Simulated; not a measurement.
# Ta5C: one candidate of a structure search

Aim: relax a trial structure of Ta5C and see where it ends.

Computed with an electronic-structure code (DFT PBE, scalar-relativistic, plane waves, PAW, unless a step's input says otherwise).

### 1 The system as given

The structure is tetragonal, space group P4/mmm (No. 123). Conventional cell: a = 3.996 Å, b = 3.996 Å, c = 6.941 Å, α = 90.00°, β = 90.00°, γ = 90.00°. Around Ta (site symmetry 4/mmm) lie 8 Ta at 2.64 Å. Ta (site symmetry 2mm) is surrounded by 6 Ta at 2.64 to 2.83 Å and 2 C at 2.65 Å. C (site symmetry 4/mmm) has 8 Ta at 2.65 Å in its first shell of neighbours.

Coordinates:

```xyz
6
Lattice="3.9957 0.0000 0.0000 0.0000 3.9957 0.0000 0.0000 0.0000 6.9407" Properties=species:S:1:pos:R:3 pbc="T T T"
Ta    1.9978    1.9978    0.0000
Ta    0.0000    1.9978    5.2176
Ta    1.9978    0.0000    5.2176
Ta    0.0000    1.9978    1.7232
Ta    1.9978    0.0000    1.7232
C     1.9978    1.9978    3.4704
```

The cell is invented: random cell by space group and Wyckoff sites (P4/mmm, No. 123). Lengths come from tabulated atomic sizes and are only a guess.

### 2 Probe: one point on a coarse mesh

input.yaml reads:

```yaml
crystal:
  lattice:
    - [3.99569799, 0.0, 0.0]
    - [0.0, 3.99569799, 0.0]
    - [0.0, 0.0, 6.94073419]
  atoms:
    - { symbol: Ta, position: [0.5, 0.5, 0.0] }
    - { symbol: Ta, position: [0.0, 0.5, 0.75173204] }
    - { symbol: Ta, position: [0.5, 0.0, 0.75173204] }
    - { symbol: Ta, position: [0.0, 0.5, 0.24826796] }
    - { symbol: Ta, position: [0.5, 0.0, 0.24826796] }
    - { symbol: C, position: [0.5, 0.5, 0.5] }
basis:
  ecutwfc: 420
kpoints:
  mp_grid: { grid: [4, 4, 4] }
hamiltonian:
  xc: pbe
scf:
  occupations: { method: gaussian, width: 0.1 }
  lower_state_search: "off"
output:
  forces: true
  stress: true
  eigenvalues: true
```

Run with:

```bash
$ dft run input.yaml --threads 1 --pin off --max-ram 2560MiB --backend cpu --events-out ev --progress --plain --runs-dir out
```

Log, cut to the lines that bear on the results:

```text
[...]
SCF converged after 7 iterations
Free energy (F): -49904.453797 eV
[...]
E sigma→0 (E₀):  -49904.431816 eV
Entropy (-TS):   -0.043963 eV (-7.327 meV/atom)
Fermi energy:    15.723943 eV
[...]
--- Forces (eV/Å), atoms counted from 1 ---
  atom   1  Ta     0.00000000    -0.00000000    -0.00000000
  atom   2  Ta     0.00000000     0.00000000    -3.02719390
  atom   3  Ta     0.00000000     0.00000000    -3.02719390
  atom   4  Ta    -0.00000000     0.00000000     3.02719390
  atom   5  Ta    -0.00000000     0.00000000     3.02719390
  atom   6  C      0.00000000    -0.00000000     0.00000000
[...]
--- Stress (GPa, compression-positive) ---
        5.831316      -0.000000       0.000000
       -0.000000       5.831316      -0.000000
        0.000000      -0.000000      -1.528143
  P = ⅓ Tr σ = 3.3782 GPa (33.782 kbar)
--- Band table (eV; the first three rows and the last of 18) ---
[...]
```

Run time: 11 s. Hardware: 1 thread of Intel Xeon at 2.50GHz (Skylake/Cascade Lake), shared host; peak memory 0.4 GiB.

The probe gives pressure 3.4 GPa, largest force 3.03 eV/Å, gap on this mesh none (metal). A cheap, loose relaxation comes first.

### 3 Coarse relaxation

Changes to input.yaml since step 2:

```diff
@@ -25 +25,6 @@
   eigenvalues: true
+relax:
+  adjacent_minimum: "off"
+  f_tol: 0.04
+  max_steps: 70
+  cell: { stress_tol: 0.4 }
```

Run with:

```bash
$ dft run input.yaml --threads 1 --pin off --max-ram 2560MiB --backend cpu --events-out ev --progress --plain --runs-dir out
```

Log:

```text
Warning: RAYON_NUM_THREADS=1 ignored (pool sized by the plan → 1); use --threads N
Engine: dft, x86_64-unknown-linux-gnu
Pseudopotentials: kind: paw
Pseudopotential: Ta, paw, valence charge 13, recommended cutoff 420 eV (normal), Ta.paw
Pseudopotential: C, paw, valence charge 4, recommended cutoff 420 eV (normal), C.paw
Functional definition: PBE
  parameter kappa = 0.804
  parameter beta = 0.06672455060314922
  exchange = pbe_x(kappa = kappa, mu = beta*pi^2/3)
  correlation = pbe_c(beta = beta)
Crystal: 6 atoms, lattice volume = 110.813 Å³
Basis set: ecut = 420 eV, 2159 PW (Γ), exchange–correlation on 54×54×96 points (8 copies of the dense FFT grid, shifted against one another)
Bands: 42, of which v1, the nominal top of the filled ones, is band 35 counted from 1 (34 counted from 0)
Symmetry: 16 space group operations
Space group: P4/mmm (ITA 123), of the structure as read, at distance tolerance 4.8e-5 Å
k-points: 18 of 64
Non-local potential: Ta, projectors of the file, l = 0: 3, l = 1: 2, l = 2: 2, l = 3: 1
Non-local potential: C, projectors of the file, l = 0: 2, l = 1: 2, l = 2: 1
PAW form: soft (Blöchl's): semilocal exchange-correlation on the pseudo side does not see the compensation charge
PAW one-centre angular grid: Ta, 590 points (default); XC on 64 Gauss nodes
PAW one-centre angular grid: C, 110 points (default); XC on 64 Gauss nodes
Initial density: superposition of atomic densities (neutral atoms: chi_scale 0, normalization atom), corrected by the library's trained network
Initial wavefunctions: pseudopotential atomic-orbital guess
Functional: x = pbe(κ = 0.804, μ = 0.2195149727645171), c = pbe(β = 0.06672455060314922)
SCF iter   1: F=—  HF=-49904.479842 eV  |F-HF|=—  |Δ(HF+E_count)|=         —  Δρ=9.05e-3  dr2=1.46e-1  ethr=1.77e-3  ⟨swp⟩=5.9  Hψ=3026  notcnv=0
preconditioner: auto → Kerker (q_TF=auto, 2.521 Å⁻¹)  [metal: Δε(μ)=0.039 eV  Ē_g=4.454 eV  σ=0.100 eV  W_gap=0.22  n_scr=36 (ndim 8)  ℏωp=19.0 eV  f_vac=0.000  D(μ)=7.90/eV (n_scr^D=82)]
SCF iter   2: F=—  HF=-49904.464901 eV  |F-HF|=—  |Δ(HF+E_count)|=   1.49e-2  Δρ=5.46e-3  dr2=6.52e-2  ethr=2.12e-4  ⟨swp⟩=1.2  Hψ=904  notcnv=0  defer=1
SCF iter   3: F=—  HF=-49904.454054 eV  |F-HF|=—  |Δ(HF+E_count)|=   1.08e-2  Δρ=8.56e-4  dr2=1.79e-3  ethr=9.45e-5  ⟨swp⟩=2.0  Hψ=921  notcnv=0  defer=1
SCF iter   4: F=—  HF=-49904.453797 eV  |F-HF|=—  |Δ(HF+E_count)|=   2.57e-4  Δρ=2.50e-4  dr2=2.49e-4  ethr=2.59e-6  ⟨swp⟩=2.1  Hψ=950  notcnv=0  defer=1
SCF iter   5: F=—  HF=-49904.453771 eV  |F-HF|=—  |Δ(HF+E_count)|=   2.68e-5  Δρ=8.91e-5  dr2=1.33e-5  ethr=3.60e-7  ⟨swp⟩=2.1  Hψ=969  notcnv=0  defer=1
SCF iter   6: F=—  HF=-49904.453797 eV  |F-HF|=—  |Δ(HF+E_count)|=   2.66e-5  Δρ=2.75e-5  dr2=1.31e-6  ethr=1.93e-8  ⟨swp⟩=2.0  Hψ=968  notcnv=0  defer=1
SCF iter   7: F=-49904.453797 eV  HF=-49904.453797 eV  |F-HF|=6.96e-9  |Δ(HF+E_count)|=   1.09e-7  Δρ=6.92e-6  dr2=7.74e-8  ethr=1.45e-10  ⟨swp⟩=10.1  Hψ=3492  notcnv=0
SCF 1 converged in 7 iterations: F = -49904.453797 eV  dr2 = 7.74e-8
relax step   1: F+E_penalty+E_count = -49904.45379741 eV  Δ(F+E_penalty+E_count) = +0.000e0 eV  max|allowed force component| = 3.027e0 eV/Å  Δτ_max = 0.0000 Å  P = +3.378 GPa  Ω = 110.813 Å³  (7 SCF iters, dr2 threshold 1.00e-7 eV, accepted)
Crystal: 6 atoms, lattice volume = 111.220 Å³
Initial density: handed on by an earlier stage of this run
Initial wavefunctions: those handed on with the density
SCF iter   1: F=—  HF=-49907.271332 eV  |F-HF|=—  |Δ(HF+E_count)|=         —  Δρ=3.84e-2  dr2=8.87e0  ethr=3.10e-3  ⟨swp⟩=9.4  Hψ=3135  notcnv=0
preconditioner: auto → Kerker (q_TF=auto, 2.520 Å⁻¹)  [metal: Δε(μ)=0.016 eV  Ē_g=4.498 eV  σ=0.100 eV  W_gap=0.09  n_scr=36 (ndim 8)  ℏωp=19.0 eV  f_vac=0.000  D(μ)=8.74/eV (n_scr^D=108)]
SCF iter   2: F=—  HF=-49906.552474 eV  |F-HF|=—  |Δ(HF+E_count)|=   7.19e-1  Δρ=1.92e-2  dr2=2.45e0  ethr=3.10e-3  ⟨swp⟩=2.9  Hψ=1131  notcnv=0  defer=18
SCF iter   3: F=—  HF=-49906.292125 eV  |F-HF|=—  |Δ(HF+E_count)|=   2.60e-1  Δρ=3.03e-3  dr2=1.65e-2  ethr=3.10e-3  ⟨swp⟩=3.3  Hψ=1178  notcnv=0  defer=16
SCF iter   4: F=—  HF=-49906.289154 eV  |F-HF|=—  |Δ(HF+E_count)|=   2.97e-3  Δρ=7.55e-4  dr2=2.90e-3  ethr=2.38e-5  ⟨swp⟩=2.3  Hψ=1183  notcnv=0  defer=20
SCF iter   5: F=—  HF=-49906.288793 eV  |F-HF|=—  |Δ(HF+E_count)|=   3.61e-4  Δρ=2.57e-4  dr2=1.30e-4  ethr=4.21e-6  ⟨swp⟩=2.0  Hψ=932  notcnv=0  defer=20
SCF iter   6: F=—  HF=-49906.288765 eV  |F-HF|=—  |Δ(HF+E_count)|=   2.84e-5  Δρ=8.19e-5  dr2=9.88e-6  ethr=1.88e-7  ⟨swp⟩=2.0  Hψ=990  notcnv=0  defer=21
SCF iter   7: F=—  HF=-49906.288765 eV  |F-HF|=—  |Δ(HF+E_count)|=   6.16e-7  Δρ=2.05e-5  dr2=6.87e-7  ethr=1.43e-8  ⟨swp⟩=2.0  Hψ=953  notcnv=0  defer=21
SCF iter   8: F=-49906.288765 eV  HF=-49906.288765 eV  |F-HF|=1.22e-8  |Δ(HF+E_count)|=   2.20e-7  Δρ=5.52e-6  dr2=5.05e-8  ethr=8.70e-10  ⟨swp⟩=10.1  Hψ=3115  notcnv=0
SCF 2 converged in 8 iterations: F = -49906.288765 eV  dr2 = 5.05e-8
relax step   2: F+E_penalty+E_count = -49906.28876540 eV  Δ(F+E_penalty+E_count) = -1.835e0 eV  max|allowed force component| = 1.543e0 eV/Å  Δτ_max = 0.1950 Å  P = -4.385 GPa  Ω = 111.220 Å³  energy of the carried Pulay correction = -2.363e-4 eV  (8 SCF iters, dr2 threshold 6.00e-7 eV, accepted)
Crystal: 6 atoms, lattice volume = 105.099 Å³
Basis set: ecut = 420 eV, 2087 PW (Γ), exchange–correlation on 54×54×96 points (8 copies of the dense FFT grid, shifted against one another)
SCF iter   1: F=—  HF=-49908.175963 eV  |F-HF|=—  |Δ(HF+E_count)|=         —  Δρ=4.46e-2  dr2=1.15e1  ethr=3.10e-3  ⟨swp⟩=9.6  Hψ=3479  notcnv=0
preconditioner: auto → Kerker (q_TF=auto, 2.544 Å⁻¹)  [metal: Δε(μ)=0.048 eV  Ē_g=4.914 eV  σ=0.100 eV  W_gap=0.26  n_scr=36 (ndim 8)  ℏωp=19.5 eV  f_vac=0.000  D(μ)=6.60/eV (n_scr^D=66)]
SCF iter   2: F=—  HF=-49907.363626 eV  |F-HF|=—  |Δ(HF+E_count)|=   8.12e-1  Δρ=2.21e-2  dr2=3.14e0  ethr=3.10e-3  ⟨swp⟩=2.9  Hψ=1153  notcnv=0  defer=19
SCF iter   3: F=—  HF=-49907.070726 eV  |F-HF|=—  |Δ(HF+E_count)|=   2.93e-1  Δρ=4.55e-3  dr2=3.29e-2  ethr=3.10e-3  ⟨swp⟩=3.0  Hψ=1100  notcnv=0  defer=20
SCF iter   4: F=—  HF=-49907.064629 eV  |F-HF|=—  |Δ(HF+E_count)|=   6.10e-3  Δρ=1.24e-3  dr2=7.02e-3  ethr=4.76e-5  ⟨swp⟩=2.5  Hψ=1189  notcnv=0  defer=21
SCF iter   5: F=—  HF=-49907.063817 eV  |F-HF|=—  |Δ(HF+E_count)|=   8.12e-4  Δρ=4.49e-4  dr2=4.30e-4  ethr=1.02e-5  ⟨swp⟩=2.0  Hψ=852  notcnv=0  defer=21
SCF iter   6: F=—  HF=-49907.063746 eV  |F-HF|=—  |Δ(HF+E_count)|=   7.08e-5  Δρ=1.39e-4  dr2=2.96e-5  ethr=6.23e-7  ⟨swp⟩=2.0  Hψ=946  notcnv=0  defer=21
SCF iter   7: F=—  HF=-49907.063757 eV  |F-HF|=—  |Δ(HF+E_count)|=   1.06e-5  Δρ=3.53e-5  dr2=2.26e-6  ethr=4.29e-8  ⟨swp⟩=2.0  Hψ=966  notcnv=0  defer=21
SCF iter   8: F=-49907.063757 eV  HF=-49907.063757 eV  |F-HF|=1.05e-7  |Δ(HF+E_count)|=   3.64e-7  Δρ=8.61e-6  dr2=1.74e-7  ethr=8.70e-10  ⟨swp⟩=12.3  Hψ=3393  notcnv=0
SCF 3 converged in 8 iterations: F = -49907.063757 eV  dr2 = 1.74e-7
relax step   3: F+E_penalty+E_count = -49907.06375736 eV  Δ(F+E_penalty+E_count) = -7.750e-1 eV  max|allowed force component| = 6.108e-1 eV/Å  Δτ_max = 0.1937 Å  P = +5.812 GPa  Ω = 105.099 Å³  energy of the carried Pulay correction = +3.413e-3 eV  (8 SCF iters, dr2 threshold 6.00e-7 eV, accepted)
[... 13 lines left out ...]
relax step   4: F+E_penalty+E_count = -49907.41218690 eV  Δ(F+E_penalty+E_count) = -3.484e-1 eV  max|allowed force component| = 2.517e-2 eV/Å  Δτ_max = 0.0041 Å  P = -0.776 GPa  Ω = 109.152 Å³  energy of the carried Pulay correction = +9.735e-4 eV  (7 SCF iters, dr2 threshold 6.00e-7 eV, accepted)
[... 14 lines left out ...]
relax step   5: F+E_penalty+E_count = -49907.57628377 eV  Δ(F+E_penalty+E_count) = -1.641e-1 eV  max|allowed force component| = 1.478e-1 eV/Å  Δτ_max = 0.0335 Å  P = -0.471 GPa  Ω = 109.617 Å³  energy of the carried Pulay correction = +6.997e-4 eV  (8 SCF iters, dr2 threshold 6.00e-7 eV, accepted)
[... 11 lines left out ...]
relax step   6: F+E_penalty+E_count = -49907.58075747 eV  Δ(F+E_penalty+E_count) = -4.474e-3 eV  max|allowed force component| = 2.071e-2 eV/Å  Δτ_max = 0.0131 Å  P = -0.140 GPa  Ω = 109.205 Å³  energy of the carried Pulay correction = +9.423e-4 eV  (7 SCF iters, dr2 threshold 6.00e-7 eV, accepted)
Basis set: ecut = 420 eV, 2113 PW (Γ), exchange–correlation on 54×54×108 points (8 copies of the dense FFT grid, shifted against one another)
Initial wavefunctions: pseudopotential atomic-orbital guess (no wavefunctions were taken with the density)
iter 1 solved again at ethr=5.47e-8 eV; its pass at ethr=3.10e-3 eV (dr2=3.78e-5 eV) is discarded
SCF iter   1: F=—  HF=-49907.584402 eV  |F-HF|=—  |Δ(HF+E_count)|=         —  Δρ=3.98e-4  dr2=1.01e-5  ethr=5.47e-8  ⟨swp⟩=4.1  Hψ=5171  notcnv=0
preconditioner: auto → Kerker (q_TF=auto, 2.527 Å⁻¹)  [metal: Δε(μ)=0.012 eV  Ē_g=4.741 eV  σ=0.100 eV  W_gap=0.07  n_scr=38 (ndim 8)  ℏωp=19.1 eV  f_vac=0.000  D(μ)=7.44/eV (n_scr^D=76)]
SCF iter   2: F=—  HF=-49907.584678 eV  |F-HF|=—  |Δ(HF+E_count)|=   2.76e-4  Δρ=2.05e-4  dr2=2.48e-6  ethr=1.47e-8  ⟨swp⟩=2.0  Hψ=849  notcnv=0
SCF iter   3: F=—  HF=-49907.584780 eV  |F-HF|=—  |Δ(HF+E_count)|=   1.02e-4  Δρ=1.33e-5  dr2=4.92e-8  ethr=3.59e-9  ⟨swp⟩=2.0  Hψ=1006  notcnv=0
SCF iter   4: F=—  HF=-49907.584781 eV  |F-HF|=—  |Δ(HF+E_count)|=   2.06e-7  Δρ=2.71e-6  dr2=6.44e-9  ethr=5.57e-12  ⟨swp⟩=7.6  Hψ=3206  notcnv=0
SCF iter   5: F=—  HF=-49907.584781 eV  |F-HF|=—  |Δ(HF+E_count)|=   7.73e-9  Δρ=1.03e-6  dr2=5.22e-9  ethr=5.57e-12  ⟨swp⟩=4.4  Hψ=2359  notcnv=0
SCF iter   6: F=-49907.584781 eV  HF=-49907.584781 eV  |F-HF|=1.31e-10  |Δ(HF+E_count)|=  1.89e-10  Δρ=4.62e-7  dr2=5.15e-10  ethr=5.57e-12  ⟨swp⟩=3.0  Hψ=2332  notcnv=0
SCF 7 converged in 6 iterations: F = -49907.584781 eV  dr2 = 5.15e-10
relax step   7: F+E_penalty+E_count = -49907.58478059 eV  Δ(F+E_penalty+E_count) = -4.023e-3 eV  max|allowed force component| = 2.117e-2 eV/Å  Δτ_max = 0.0000 Å  P = -0.121 GPa  Ω = 109.205 Å³  stress off target by 2.25e-1 GPa  SCF on the basis re-selected at this cell (its energy is not comparable with the rows above)  (6 SCF iters)
basis re-selected at this cell: Δ(F+E_penalty+E_count) = -4.023e-3 eV, ΔP = +0.018 GPa vs the last step (what re-selecting the basis moved, of the pressure what is left beyond the Pulay correction that the steps carried, after the strain that the cell walked since its last selection, with what the two solves' SCF thresholds leave and, on support functions, any second-order correction that the steps lacked; it is no measure of the basis error at this ecutwfc). The dense FFT grid was sized anew with the basis: this SCF ran on 27×27×54 points, the steps before it on 27×27×48, so part of this shift can come from that change (see relax.cell in the input reference). This SCF's stress stands 2.25e-1 GPa from its target on what of the cell is left free (relax.cell.stress_tol is 4.00e-1 GPa) and its largest allowed force component is 2.12e-2 eV/Å (relax.f_tol is 4.00e-2 eV/Å): within both
SCF converged after 6 iterations
Free energy (F): -49907.584781 eV
Harris-Foulkes:  -49907.584781 eV  (|F-HF|=1.31e-10)
Internal energy: -49907.547560 eV  (E = F + TS)
E sigma→0 (E₀):  -49907.566170 eV
Entropy (-TS):   -0.037220 eV (-6.203 meV/atom)
Fermi energy:    16.029760 eV
--- Per-component energies (eV) ---
  E_band       = -689.477170
  E_kinetic    = 1912.994607
  E_local      = -3802.536986  (includes V_loc(G=0)·N_el)
  E_nonlocal   = 102.761283
  E_hartree    = 1371.538051
  E_xc         = -1136.731109
  E_vxc        = -1075.077101  (∫ρ·V_xc dr)
  E_paw        = -42082.060812  (= ΣΔE_a)
  E_vpaw       = -570.696623  (= ΣTr[D̂ρ^β])
  E_aug_tail   = 0.000779  (compensation charges beyond the density's cutoff)
  E_ewald      = -6273.513373
  E_smearing   = -0.037220  (= −TS)
  E_closure    = -0.000000  (closes the sum)
  Σ components = -49907.584781   (vs F -49907.584781, Δ=0.00e0)
--- Forces (eV/Å), atoms counted from 1 ---
  atom   1  Ta    -0.00000000     0.00000000     0.00000000
  atom   2  Ta    -0.00000000    -0.00000000    -0.02117319
  atom   3  Ta     0.00000000    -0.00000000    -0.02117319
  atom   4  Ta     0.00000000     0.00000000     0.02117319
  atom   5  Ta     0.00000000     0.00000000     0.02117319
  atom   6  C      0.00000000     0.00000000     0.00000000
  max |Σ_I F_I| component: 6.94e-29 eV/Å
--- Stress (GPa, compression-positive) ---
       -0.225434       0.000000       0.000000
        0.000000      -0.225434      -0.000000
        0.000000      -0.000000       0.086580
  P = ⅓ Tr σ = -0.1214 GPa (-1.214 kbar)
--- Band table (eV; the first three rows and the last of 18) ---
  k-point 0: bands = ["-51.8236", "-51.6384", "-51.6210", "-51.4313", "-51.4112", "-18.7529", "-18.7529", "-18.6719", "-18.6719", "-18.4788", "-18.3851", "-18.3134", "-18.3134", "-18.1120", "-17.8132", "-17.7844", "-17.5263", "-17.5263", "-17.4990", "-17.4990", "3.9359", "8.9908", "10.3197", "11.4177", "11.4177", "11.8927", "11.9423", "12.6084", "12.9710", "13.4193", "14.1240", "14.6602", "14.6602", "16.3798", "16.5806", "17.4747", "17.4747", "17.8055", "18.2617", "19.1112", "19.2990", "19.2990"]
  k-point 1: bands = ["-51.8234", "-51.6408", "-51.6189", "-51.4313", "-51.4112", "-18.7427", "-18.7427", "-18.6842", "-18.6842", "-18.5766", "-18.3112", "-18.3112", "-18.2354", "-18.1110", "-17.8657", "-17.7854", "-17.5288", "-17.5288", "-17.4964", "-17.4964", "3.9668", "8.7234", "10.5738", "11.3594", "11.3594", "11.5758", "12.3457", "12.7578", "12.9960", "13.3876", "14.3727", "15.0494", "15.0494", "15.7402", "16.7715", "16.8934", "17.1174", "17.1174", "18.2791", "18.4243", "18.4243", "19.2188"]
  k-point 2: bands = ["-51.8232", "-51.6428", "-51.6171", "-51.4313", "-51.4113", "-18.7235", "-18.7235", "-18.7055", "-18.7055", "-18.6245", "-18.3091", "-18.3091", "-18.1101", "-18.0898", "-17.9639", "-17.7864", "-17.5311", "-17.5311", "-17.4942", "-17.4942", "3.9986", "8.5109", "10.9029", "11.2372", "11.3055", "11.3055", "12.6811", "12.9041", "13.0257", "13.3513", "14.7825", "15.4805", "16.0263", "16.0263", "16.0286", "16.0286", "16.0593", "16.4130", "18.1930", "18.1930", "18.2965", "19.8115"]
  k-point 17: bands = ["-51.8178", "-51.5356", "-51.5356", "-51.5147", "-51.5147", "-19.0468", "-18.9013", "-18.8866", "-18.8370", "-18.4459", "-18.4459", "-18.2847", "-18.2847", "-18.0291", "-17.8561", "-17.8561", "-17.4111", "-17.3919", "-17.3815", "-17.3653", "4.8888", "10.3825", "10.3825", "12.1091", "12.4509", "13.3925", "13.3944", "13.3944", "13.4629", "14.5335", "14.5335", "15.1337", "15.5209", "15.5209", "16.5254", "16.5254", "17.1490", "17.6933", "17.6933", "17.9392", "18.2310", "18.4449"]
--- Relaxed structure (6 steps of the walk, 6 accepted, 1 SCFs on fresh bases) ---
  F+E_penalty+E_count = -49907.58478059 eV   max|allowed force component| = 2.117e-2 eV/Å   (the final SCF, on the basis selected at the relaxed cell)
  cell:  # Å, volume = 109.2052 Å³
    - [3.8078804239168003, 3.92526502112704e-33, -7.078244162778511e-34]
    - [3.92526502112704e-33, 3.8078804239168003, -2.6034921058495674e-34]
    - [7.859845136574968e-34, -4.522400521182831e-34, 7.531419517612987]
  atoms:
    - { symbol: Ta, position: [0.5000000000000001, 0.5000000000000001, -1.3746354285716331e-18] }
    - { symbol: Ta, position: [-2.8771143588355348e-34, 0.5000000000000001, 0.6933764532921467] }
    - { symbol: Ta, position: [0.5000000000000001, -4.255948518745721e-34, 0.6933764532921467] }
    - { symbol: Ta, position: [8.058280589090804e-34, 0.5000000000000001, 0.30662354670785325] }
    - { symbol: Ta, position: [0.5000000000000001, -6.183952035735489e-34, 0.30662354670785325] }
    - { symbol: C, position: [0.5000000000000001, 0.5000000000000001, 0.5] }
```

Wall time 90 s (1 thread of Intel Xeon at 2.50GHz (Skylake/Cascade Lake), shared host); peak memory 0.42 GiB.

Step by step:

| step | E - E(step 1) (eV/cell) | largest force component (eV/Å) | pressure (GPa) | volume (Å³) |
| --- | --- | --- | --- | --- |
| 1 | 0.0000 | 3.0272 | 3.38 | 110.81 |
| 2 | -1.8350 | 1.5435 | -4.38 | 111.22 |
| 3 | -2.6100 | 0.6108 | 5.81 | 105.10 |
| 4 | -2.9584 | 0.0252 | -0.78 | 109.15 |
| 5 | -3.1225 | 0.1478 | -0.47 | 109.62 |
| 6 | -3.1270 | 0.0207 | -0.14 | 109.21 |
| 7 | -3.1310 | 0.0212 | -0.12 | 109.21 |

Step 1 is the start. Step 7 repeats the geometry before it on a plane-wave basis chosen anew for that cell, so its energy need not be comparable with the rows above.

|  | before | after | change |
| --- | --- | --- | --- |
| a (Å) | 3.996 | 3.808 | -4.7 % |
| b (Å) | 3.996 | 3.808 | -4.7 % |
| c (Å) | 6.941 | 7.531 | +8.5 % |
| volume (Å³/atom) | 18.47 | 18.20 | -1.5 % |
| shortest distance (Å) | 2.638 | 2.397 | -9.1 % |
| space group (0.01 Å) | P4/mmm | P4/mmm | same |

The run keeps the 16 symmetry operations of the start, so it could not have lowered the symmetry.

[end of part 1 of 2]
